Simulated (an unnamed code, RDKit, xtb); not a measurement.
# C5H9FS: which of the isomers drawn lies lowest?

A sample of isomers of C5H9FS is drawn. Aim: find which of them has the lowest free energy at 298.15 K, then its properties. The sample is small against all isomers, and the most stable one of this formula need not be in it.

The funnel: GFN2-xTB relaxations, single points with a density functional, relaxations at PBE0-D3(BJ)/def2-SVP, harmonic vibrations (at GFN2-xTB), and a last energy at a higher level. All values are calculated.

**1. Candidates**

Isomers were taken from a list of plausible structures; this is a sample, not all of them. That gives 14 candidates.

```csv
label,SMILES,spin
c005,C=C(SC)[C@H](C)F,singlet
c026,C=C(CF)CCS,singlet
c081,CC[C@@H]1SC[C@H]1F,singlet
c092,C[C@H](CF)CC=S,singlet
c096,CS/C=C\[C@H](C)F,singlet
c226,CC[C@@H](F)[C@@H]1CS1,singlet
c277,CSC(F)=C(C)C,singlet
c321,CS[C@H](F)C1CC1,singlet
c372,CC(=S)C(C)(C)F,singlet
c389,FC[C@@H]1CCCS1,singlet
c577,C=CC[C@H](F)SC,singlet
c734,CCS/C(C)=C\F,singlet
c913,C[C@@H]1[C@H](C)S[C@H]1F,singlet
c969,CSC[C@@H]1C[C@@H]1F,singlet
```

Candidates are built by distance geometry, with a force field where one applies, in up to four conformers (letters a to d).

**2. Search with GFN2-xTB**

All 47 starts are relaxed the same way. One of them, c092d (taken from a list of plausible isomers, embedded by distance geometry and MMFF94), in full:

File start.xyz:

```xyz
16
c092d
C     -0.613709     0.374229    -1.698025
C     -1.331462     1.437982    -0.847542
C     -0.362608     2.351048    -0.117136
C     -2.359103     0.869608     0.137752
C     -1.721903     0.078127     1.279794
F     -1.016613     3.271662     0.603681
S     -1.833142    -1.579164     1.391269
H      0.000657     0.833359    -2.414748
H      0.020329    -0.224335    -1.028014
H     -1.325755    -0.257061    -2.182081
H     -1.869435     2.050992    -1.522112
H      0.347079     1.767625     0.522351
H      0.282578     2.907654    -0.879938
H     -3.038141     0.184438    -0.390648
H     -2.961690     1.633847     0.639218
H     -1.200422     0.675626     1.986709
```

The run is started by

```
$ xtb start.xyz --gfn 2 --opt
```

Log, cut to the lines that bear on the results:

```text
* xtb version 6.7.1
[...]
          :  # basis functions                  43          :
[...]
          :  # electrons                        42          :
[...]
          :  Hamiltonian                  GFN2-xTB          :
[...]
          :  net charge                          0          :
          :  unpaired electrons                  0          :
[...]
   *** convergence criteria satisfied after 12 iterations ***
[...]
   *** GEOMETRY OPTIMIZATION CONVERGED AFTER 18 ITERATIONS ***
[...]
   *** convergence criteria satisfied after 3 iterations ***
[...]
         ::                     SUMMARY                     ::
         :::::::::::::::::::::::::::::::::::::::::::::::::::::
         :: total energy             -23.245314129690 Eh    ::
         :: gradient norm              0.000635641328 Eh/a0 ::
         :: HOMO-LUMO gap              1.436582042542 eV    ::
         ::.................................................::
         :: SCC energy               -23.491054227410 Eh    ::
         :: -> isotropic ES            0.019474119803 Eh    ::
         :: -> anisotropic ES          0.000704870174 Eh    ::
         :: -> anisotropic XC          0.007811695249 Eh    ::
         :: -> dispersion             -0.010963121499 Eh    ::
         :: repulsion energy           0.245740097720 Eh    ::
         :: add. restraining           0.000000000000 Eh    ::
         :: total charge              -0.000000000000 e     ::
         :::::::::::::::::::::::::::::::::::::::::::::::::::::
[...]
        21        2.0000           -0.3637175              -9.8973 (HOMO)
        22                         -0.3109241              -8.4607 (LUMO)
[...]
     #   Z          covCN         q      C6AA      α(0)
     1   6          3.756    -0.113    22.724     6.797
     2   6          3.850    -0.016    20.825     6.491
     3   6          3.611     0.104    19.348     6.351
     4   6          3.847    -0.067    21.745     6.633
     5   6          2.881     0.064    26.565     8.450
     6   9          0.784    -0.257    11.841     4.065
     7  16          1.020    -0.214   148.233    20.592
     8   1          0.925     0.044     2.397     2.421
     9   1          0.925     0.043     2.412     2.429
    10   1          0.925     0.057     2.238     2.339
    11   1          0.924     0.056     2.241     2.341
    12   1          0.924     0.051     2.304     2.374
    13   1          0.924     0.054     2.269     2.355
    14   1          0.924     0.065     2.142     2.289
[...]
     #   Z sym  total        # sym  WBO       # sym  WBO       # sym  WBO
 ---------------------------------------------------------------------------
     1   6      3.994 --     2      1.009     8      0.985     9      0.985
                            10      0.984
     2   6      3.993 --     1      1.009     3      0.994    11      0.964
                             4      0.961
     3   6      3.899 --     2      0.994    13      0.970    12      0.969
                             6      0.936
     4   6      3.994 --     5      1.066    14      0.973     2      0.961
                            15      0.933
     5   6      3.961 --     7      1.891     4      1.066    16      0.965
     6   9      0.996 --     3      0.936
     7  16      2.019 --     5      1.891
     8   1      0.998 --     1      0.985
     9   1      0.998 --     1      0.985
[...]
molecular dipole:
                 x           y           z       tot (Debye)
 q only:        0.365       0.262      -0.758
   full:        0.519       0.472      -0.758       2.626
molecular quadrupole (traceless):
[...]
          | TOTAL ENERGY              -23.245314129690 Eh   |
          | GRADIENT NORM               0.000635641328 Eh/α |
          | HOMO-LUMO GAP               1.436582042542 eV   |
           -------------------------------------------------
[...]
```

**3. Distinct minima at GFN2-xTB**

47 of the 47 relaxations converged; 3 ended on a minimum already found. 44 distinct structures remain, the lowest 22 here:

```csv
label,start,SMILES after,spin,energy (kcal/mol)
c389c,drawn,FC[C@@H]1CCCS1,singlet,0.0
c389a,drawn,FC[C@@H]1CCCS1,singlet,2.1
c389b,drawn,FC[C@@H]1CCCS1,singlet,2.1
c389d,drawn,FC[C@@H]1CCCS1,singlet,2.1
c913a,drawn,C[C@@H]1[C@H](C)S[C@H]1F,singlet,10.1
c913b,drawn,C[C@@H]1[C@H](C)S[C@H]1F,singlet,10.5
c081b,drawn,CC[C@@H]1SC[C@H]1F,singlet,10.6
c081a,drawn,CC[C@@H]1SC[C@H]1F,singlet,10.7
c372a,drawn,CC(=S)C(C)(C)F,singlet,13.6
c226a,drawn,CC[C@@H](F)[C@@H]1CS1,singlet,15.0
c226b,drawn,CC[C@@H](F)[C@@H]1CS1,singlet,15.6
c226d,drawn,CC[C@@H](F)[C@@H]1CS1,singlet,17.4
c226c,drawn,CC[C@@H](F)[C@@H]1CS1,singlet,17.5
c372b,drawn,CC(=S)C(C)(C)F,singlet,17.8
c277a,drawn,CSC(F)=C(C)C,singlet,22.0
c092d,drawn,C[C@H](CF)CC=S,singlet,23.6
c092c,drawn,C[C@H](CF)CC=S,singlet,24.0
c092b,drawn,C[C@H](CF)CC=S,singlet,24.0
c092a,drawn,C[C@H](CF)CC=S,singlet,24.2
c096a,drawn,CS/C=C\[C@H](C)F,singlet,25.8
c321c,drawn,CS[C@H](F)C1CC1,singlet,25.9
c734b,drawn,CCS/C(C)=C\F,singlet,25.9
```

**4. Single points on the low minima**

A choice of the minima (the low ones first, few conformers of a pattern, up to a cap) and the lowest that fell apart get a single point at r2SCAN-D4/def2-SVP on the tight-binding geometry, and one at HF/STO-3G for comparison. The lowest singlets are also tried as triplets at the same geometry (label ending in t). Within 30 kcal/mol but not screened, among others: c389b, c389d, c226d, c226c, c092b, c092a, c005b, c969a, c321a, c321b and 13 more. The first, c389c:

File input.yaml:

```yaml
crystal:
  periodic: [false, false, false]
  atoms:
    - symbol: C
      position_ang: [-1.185469, 3.237353, 0.357298]
    - symbol: C
      position_ang: [-0.163370, 2.386173, -0.385204]
    - symbol: C
      position_ang: [-0.758574, 1.104355, -0.960595]
    - symbol: C
      position_ang: [-0.757679, 0.067134, 0.157420]
    - symbol: C
      position_ang: [0.635956, 0.099127, 0.758516]
    - symbol: F
      position_ang: [-2.128136, 3.718357, -0.519795]
    - symbol: S
      position_ang: [1.130618, 1.861475, 0.803662]
    - symbol: H
      position_ang: [-1.721269, 2.657065, 1.114592]
    - symbol: H
      position_ang: [-0.707168, 4.103872, 0.823641]
    - symbol: H
      position_ang: [0.312215, 2.996059, -1.156141]
    - symbol: H
      position_ang: [-1.762376, 1.295168, -1.340468]
    - symbol: H
      position_ang: [-0.135856, 0.752511, -1.785021]
    - symbol: H
      position_ang: [-1.497336, 0.329266, 0.915969]
    - symbol: H
      position_ang: [-0.993417, -0.928047, -0.220619]
    - symbol: H
      position_ang: [1.356591, -0.429636, 0.134166]
    - symbol: H
      position_ang: [0.679811, -0.292267, 1.772301]
basis:
  gaussian:
    orbitals: def2-SVP
hamiltonian:
  xc: r2scan
  dispersion: d4
scf:
  lower_state_search: "off"
```

The run is started by

```
$ dft run input.yaml --threads 4 --pin off --max-ram 7830MiB --events-out events.jsonl --progress --plain --runs-dir runs
```

Log, cut to the lines that bear on the results:

```text
Warning: RAYON_NUM_THREADS=4 ignored (pool sized by the plan → 4); use --threads N
Functional definition: r2SCAN
  name "r2SCAN"
[...]
1665 factors; their error is unknown
[...]
mean field -18869.64885691 eV, -693.4468051839 hartree, gradient 3.1e-6 eV, S^2 0.000000; 0 other end points of the search recorded, 0 dependent functions left out
reference -18869.64886705 eV, -693.4468055566 hartree; 32, 32 occupied and 115, 115 virtual orbitals, 1665 factors
Total energy: -18869.75456809 eV, -693.4506899983 hartree
Checks for a lower state left out: stability, starts, cluster_reference, orbital_swaps, neighbouring_geometries, increment
```

Wall time 2.2 s (4 threads of Arm Neoverse V1, shared host); peak memory 0.2 GiB.

Relative energies in kcal/mol, each column from its lowest structure that stays in one piece:

```csv
label,SMILES,spin,GFN2-xTB,HF/STO-3G,r2SCAN-D4/def2-SVP
c389c,FC[C@@H]1CCCS1,singlet,0.0,0.0,0.0
c389a,FC[C@@H]1CCCS1,singlet,2.1,0.3,1.6
c372a,CC(=S)C(C)(C)F,singlet,13.6,42.1,4.4
c372b,CC(=S)C(C)(C)F,singlet,17.8,42.1,8.7
c226a,CC[C@@H](F)[C@@H]1CS1,singlet,15.0,32.3,12.0
c913a,C[C@@H]1[C@H](C)S[C@H]1F,singlet,10.1,13.4,12.1
c913b,C[C@@H]1[C@H](C)S[C@H]1F,singlet,10.5,13.8,12.2
c226b,CC[C@@H](F)[C@@H]1CS1,singlet,15.6,33.3,12.4
c081b,CC[C@@H]1SC[C@H]1F,singlet,10.6,15.0,13.3
c081a,CC[C@@H]1SC[C@H]1F,singlet,10.7,14.8,13.5
c277a,CSC(F)=C(C)C,singlet,22.0,31.3,15.7
c734b,CCS/C(C)=C\F,singlet,25.9,38.5,18.1
c096a,CS/C=C\[C@H](C)F,singlet,25.8,40.8,18.3
c092c,C[C@H](CF)CC=S,singlet,24.0,49.3,18.7
c092d,C[C@H](CF)CC=S,singlet,23.6,49.5,18.9
c321c,CS[C@H](F)C1CC1,singlet,25.9,40.5,25.0
c372at,CC(=S)C(C)(C)F,triplet,–,–,52.2
c389ct,FC[C@@H]1CCCS1,triplet,–,–,118.2
```

**5. Third filter: density-functional geometries**

6 candidates are relaxed at PBE0-D3(BJ)/def2-SVP (chosen among the lowest in one piece, one conformer a pattern). The first, c389c:

File input.yaml:

```yaml
crystal:
  periodic: [false, false, false]
  atoms:
    - {symbol: C, position_ang: [-1.185469, 3.237353, 0.357298]}
    - {symbol: C, position_ang: [-0.163370, 2.386173, -0.385204]}
    - {symbol: C, position_ang: [-0.758574, 1.104355, -0.960595]}
    - {symbol: C, position_ang: [-0.757679, 0.067134, 0.157420]}
    - {symbol: C, position_ang: [0.635956, 0.099127, 0.758516]}
    - {symbol: F, position_ang: [-2.128136, 3.718357, -0.519795]}
    - {symbol: S, position_ang: [1.130618, 1.861475, 0.803662]}
    - {symbol: H, position_ang: [-1.721269, 2.657065, 1.114592]}
    - {symbol: H, position_ang: [-0.707168, 4.103872, 0.823641]}
    - {symbol: H, position_ang: [0.312215, 2.996059, -1.156141]}
    - {symbol: H, position_ang: [-1.762376, 1.295168, -1.340468]}
    - {symbol: H, position_ang: [-0.135856, 0.752511, -1.785021]}
    - {symbol: H, position_ang: [-1.497336, 0.329266, 0.915969]}
    - {symbol: H, position_ang: [-0.993417, -0.928047, -0.220619]}
    - {symbol: H, position_ang: [1.356591, -0.429636, 0.134166]}
    - {symbol: H, position_ang: [0.679811, -0.292267, 1.772301]}
basis:
  gaussian:
    orbitals: def2-SVP
hamiltonian:
  xc: pbe0
  dispersion: d3bj
scf:
  lower_state_search: off
relax:
  f_tol: 0.006
```

The run is started by

```
$ dft run input.yaml --threads 4 --pin off --max-ram 7830MiB --events-out events.jsonl --progress --plain --runs-dir runs
```

Log, cut to the lines that bear on the results:

```text
Warning: RAYON_NUM_THREADS=4 ignored (pool sized by the plan → 4); use --threads N
[...]
Functional definition: PBE0
  name "PBE0"
[...]
1644 factors; integrals over basis functions are off by at most 2.9e-4 eV
[...]
mean field -18862.20642217 eV, -693.1733007520 hartree, gradient 6.4e-6 eV, S^2 0.000000; 0 other end points of the search recorded, 0 dependent functions left out
[...]
reference -18862.20644905 eV, -693.1733017400 hartree; 32, 32 occupied and 115, 115 virtual orbitals, 1644 factors
relax step   1: F+E_penalty+E_count = -18862.57940104 eV  Δ(F+E_penalty+E_count) = +0.000e0 eV  max|allowed force component| = 4.794e-1 eV/Å  Δτ_max = 0.0000 Å  (15 SCF iters, accepted)
[...]
relax step   5: F+E_penalty+E_count = -18862.61086813 eV  Δ(F+E_penalty+E_count) = -8.315e-5 eV  max|allowed force component| = 1.398e-2 eV/Å  Δτ_max = 0.0065 Å  (13 SCF iters, accepted)
[...]
Atom 7 at    -1.671557     2.649541     1.155530 Å, force    -0.000562    -0.000725     0.000204 eV/Å
Atom 8 at    -0.699303     4.110418     0.822953 Å, force     0.000514     0.000442    -0.000886 eV/Å
Atom 9 at     0.291832     3.011799    -1.171934 Å, force    -0.000829     0.000286    -0.000171 eV/Å
Atom 10 at    -1.762624     1.307637    -1.368806 Å, force    -0.000185     0.000167     0.000058 eV/Å
Atom 11 at    -0.126922     0.766167    -1.800951 Å, force    -0.000419     0.000206     0.000538 eV/Å
Atom 12 at    -1.509845     0.324170     0.907804 Å, force    -0.000827    -0.000122    -0.000260 eV/Å
Atom 13 at    -0.998164    -0.935882    -0.226732 Å, force     0.000433    -0.000374    -0.000959 eV/Å
Atom 14 at     1.358427    -0.464112     0.165947 Å, force    -0.000108    -0.000957     0.000426 eV/Å
Atom 15 at     0.657503    -0.282728     1.794487 Å, force    -0.000519     0.000408     0.000591 eV/Å
Dipole moment:    -0.025105    -0.370362     0.004258 e Å
Checks for a lower state left out: stability, starts, cluster_reference, orbital_swaps, neighbouring_geometries, increment
```

Wall time 15 s (4 threads of Arm Neoverse V1, shared host); peak memory 0.4 GiB.

Energy change by step (eV): 0.0000, -0.0286, -0.0312, -0.0314, -0.0315, -0.0315.

After the run. Bond lengths: C1–C2 1.516 Å, C2–C3 1.527 Å, C3–C4 1.523 Å, C4–C5 1.522 Å, C1–F6 1.376 Å, C2–S7 1.835 Å, C5–S7 1.832 Å, C1–H8 1.103 Å, C1–H9 1.103 Å, C2–H10 1.101 Å, C3–H11 1.101 Å, C3–H12 1.102 Å, C4–H13 1.102 Å, C4–H14 1.101 Å, C5–H15 1.101 Å, C5–H16 1.099 Å. Some angles: C1–C2–C3 113.2°, C1–C2–S7 109.1°, C3–C2–S7 106.1°, C2–C1–F6 109.9°, C2–C3–C4 107.2°, C3–C4–C5 106.4°, C4–C5–S7 106.4°, C2–S7–C5 94.0°, C1–C2–H10 108.6°, C3–C2–H10 111.1°.

**6. After refinement**

```csv
label,spin,r2SCAN-D4/def2-SVP (kcal/mol),"PBE0-D3(BJ)/def2-SVP, relaxed (kcal/mol)",time
c389c,singlet,0.0,0.0,15 s
c372a,singlet,4.4,8.6,15 s
c913a,singlet,12.1,12.1,23 s
c081b,singlet,13.3,12.5,20 s
c226a,singlet,12.0,13.0,17 s
c277a,singlet,15.7,17.1,46 s
```

c389c: Bond lengths: C1–C2 1.516 Å, C2–C3 1.527 Å, C3–C4 1.523 Å, C4–C5 1.522 Å, C1–F6 1.376 Å, C2–S7 1.835 Å, C5–S7 1.832 Å, C1–H8 1.103 Å, C1–H9 1.103 Å, C2–H10 1.101 Å, C3–H11 1.101 Å, C3–H12 1.102 Å, C4–H13 1.102 Å, C4–H14 1.101 Å, C5–H15 1.101 Å, C5–H16 1.099 Å. Some angles: C1–C2–C3 113.2°, C1–C2–S7 109.1°, C3–C2–S7 106.1°, C2–C1–F6 109.9°, C2–C3–C4 107.2°, C3–C4–C5 106.4°, C4–C5–S7 106.4°, C2–S7–C5 94.0°, C1–C2–H10 108.6°, C3–C2–H10 111.1°.

c372a: Bond lengths: C1–C2 1.489 Å, C2–C3 1.526 Å, C3–C4 1.520 Å, C3–C5 1.520 Å, C3–F6 1.394 Å, C2–S7 1.627 Å, C1–H8 1.103 Å, C1–H9 1.096 Å, C1–H10 1.103 Å, C4–H11 1.100 Å, C4–H12 1.099 Å, C4–H13 1.098 Å, C5–H14 1.098 Å, C5–H15 1.100 Å, C5–H16 1.099 Å. Some angles: C1–C2–C3 115.7°, C1–C2–S7 123.4°, C3–C2–S7 120.9°, C2–C3–C4 110.9°, C2–C3–C5 110.9°, C2–C3–F6 108.0°, C4–C3–C5 112.8°, C4–C3–F6 107.0°, C5–C3–F6 107.0°, C2–C1–H8 109.8°.

c913a: Bond lengths: C1–C2 1.514 Å, C2–C3 1.548 Å, C3–C4 1.514 Å, C2–C5 1.525 Å, C5–F6 1.359 Å, C3–S7 1.849 Å, C5–S7 1.832 Å, C1–H8 1.100 Å, C1–H9 1.101 Å, C1–H10 1.101 Å, C2–H11 1.102 Å, C3–H12 1.101 Å, C4–H13 1.100 Å, C4–H14 1.103 Å, C4–H15 1.100 Å, C5–H16 1.103 Å. Some angles: C1–C2–C3 119.4°, C1–C2–C5 117.8°, C3–C2–C5 95.8°, C2–C3–C4 116.9°, C2–C3–S7 90.9°, C4–C3–S7 113.1°, C2–C5–F6 114.4°, C2–C5–S7 92.3°, F6–C5–S7 115.7°, C3–S7–C5 76.6°.

c081b: Bond lengths: C1–C2 1.519 Å, C2–C3 1.509 Å, C3–C5 1.524 Å, C4–C5 1.520 Å, C5–F6 1.368 Å, C3–S7 1.853 Å, C4–S7 1.837 Å, C1–H8 1.102 Å, C1–H9 1.101 Å, C1–H10 1.100 Å, C2–H11 1.103 Å, C2–H12 1.105 Å, C3–H13 1.104 Å, C4–H14 1.098 Å, C4–H15 1.101 Å, C5–H16 1.104 Å. Some angles: C1–C2–C3 113.1°, C2–C3–C5 119.3°, C2–C3–S7 117.5°, C5–C3–S7 88.9°, C3–C5–C4 96.8°, C3–C5–F6 115.1°, C4–C5–F6 115.5°, C5–C4–S7 89.6°, C3–S7–C4 76.2°, C1–C2–H11 110.1°.

**7. Harmonic analysis of the finalists**

The lowest few in one piece go on as finalists (c081b, c226a, c277a drop out). In this search the thermal terms come from GFN2-xTB at its own nearest minimum. The first, c389c:

File start.xyz:

```xyz
16
c389c
C     -1.185896     3.237155     0.357944
C     -0.166798     2.394446    -0.384149
C     -0.756831     1.111779    -0.965790
C     -0.753988     0.071015     0.146732
C      0.635161     0.108472     0.767316
F     -2.151512     3.680408    -0.516572
S      1.145057     1.867679     0.785944
H     -1.671557     2.649541     1.155530
H     -0.699303     4.110418     0.822953
H      0.291832     3.011799    -1.171934
H     -1.762624     1.307637    -1.368806
H     -0.126922     0.766167    -1.800951
H     -1.509845     0.324170     0.907804
H     -0.998164    -0.935882    -0.226732
H      1.358427    -0.464112     0.165947
H      0.657503    -0.282728     1.794487
```

The run is started by

```
$ xtb start.xyz --gfn 2 --ohess tight
```

Log, cut to the lines that bear on the results:

```text
* xtb version 6.7.1
[...]
          :  # basis functions                  43          :
[...]
          :  # electrons                        42          :
[...]
          :  Hamiltonian                  GFN2-xTB          :
[...]
          :  net charge                          0          :
          :  unpaired electrons                  0          :
[...]
   *** convergence criteria satisfied after 11 iterations ***
[...]
   *** GEOMETRY OPTIMIZATION CONVERGED AFTER 9 ITERATIONS ***
[...]
   *** convergence criteria satisfied after 3 iterations ***
[...]
         ::                     SUMMARY                     ::
         :::::::::::::::::::::::::::::::::::::::::::::::::::::
         :: total energy             -23.282882816508 Eh    ::
         :: gradient norm              0.000120118669 Eh/a0 ::
         :: HOMO-LUMO gap              3.939890154092 eV    ::
         ::.................................................::
         :: SCC energy               -23.509959627273 Eh    ::
         :: -> isotropic ES            0.017420553002 Eh    ::
         :: -> anisotropic ES          0.000810951728 Eh    ::
         :: -> anisotropic XC          0.007591770224 Eh    ::
         :: -> dispersion             -0.011474254112 Eh    ::
         :: repulsion energy           0.227076810764 Eh    ::
         :: add. restraining           0.000000000000 Eh    ::
         :: total charge               0.000000000000 e     ::
         :::::::::::::::::::::::::::::::::::::::::::::::::::::
[...]
        21        2.0000           -0.3639052              -9.9024 (HOMO)
        22                         -0.2191169              -5.9625 (LUMO)
[...]
molecular dipole:
                 x           y           z       tot (Debye)
 q only:        0.022      -0.800       0.087
   full:       -0.178      -0.974      -0.008       2.518
molecular quadrupole (traceless):
[...]
          | TOTAL ENERGY              -23.282882816509 Eh   |
          | TOTAL ENTHALPY            -23.143159806182 Eh   |
          | TOTAL FREE ENERGY         -23.183617945399 Eh   |
          | GRADIENT NORM               0.000120109220 Eh/α |
[...]
```

**8. Zero-point energy and free-energy terms**

As xtb prints them, at 298.15 K, with its own treatment of low modes:

```csv
label,SMILES,spin,lowest mode (cm⁻¹),zero-point (kcal/mol),G − E (kcal/mol)
c389c,FC[C@@H]1CCCS1,singlet,70,82.5,62.3
c372a,CC(=S)C(C)(C)F,singlet,33,80.0,59.1
c913a,C[C@@H]1[C@H](C)S[C@H]1F,singlet,57,81.7,61.5
```

[end of part 1 of 2]
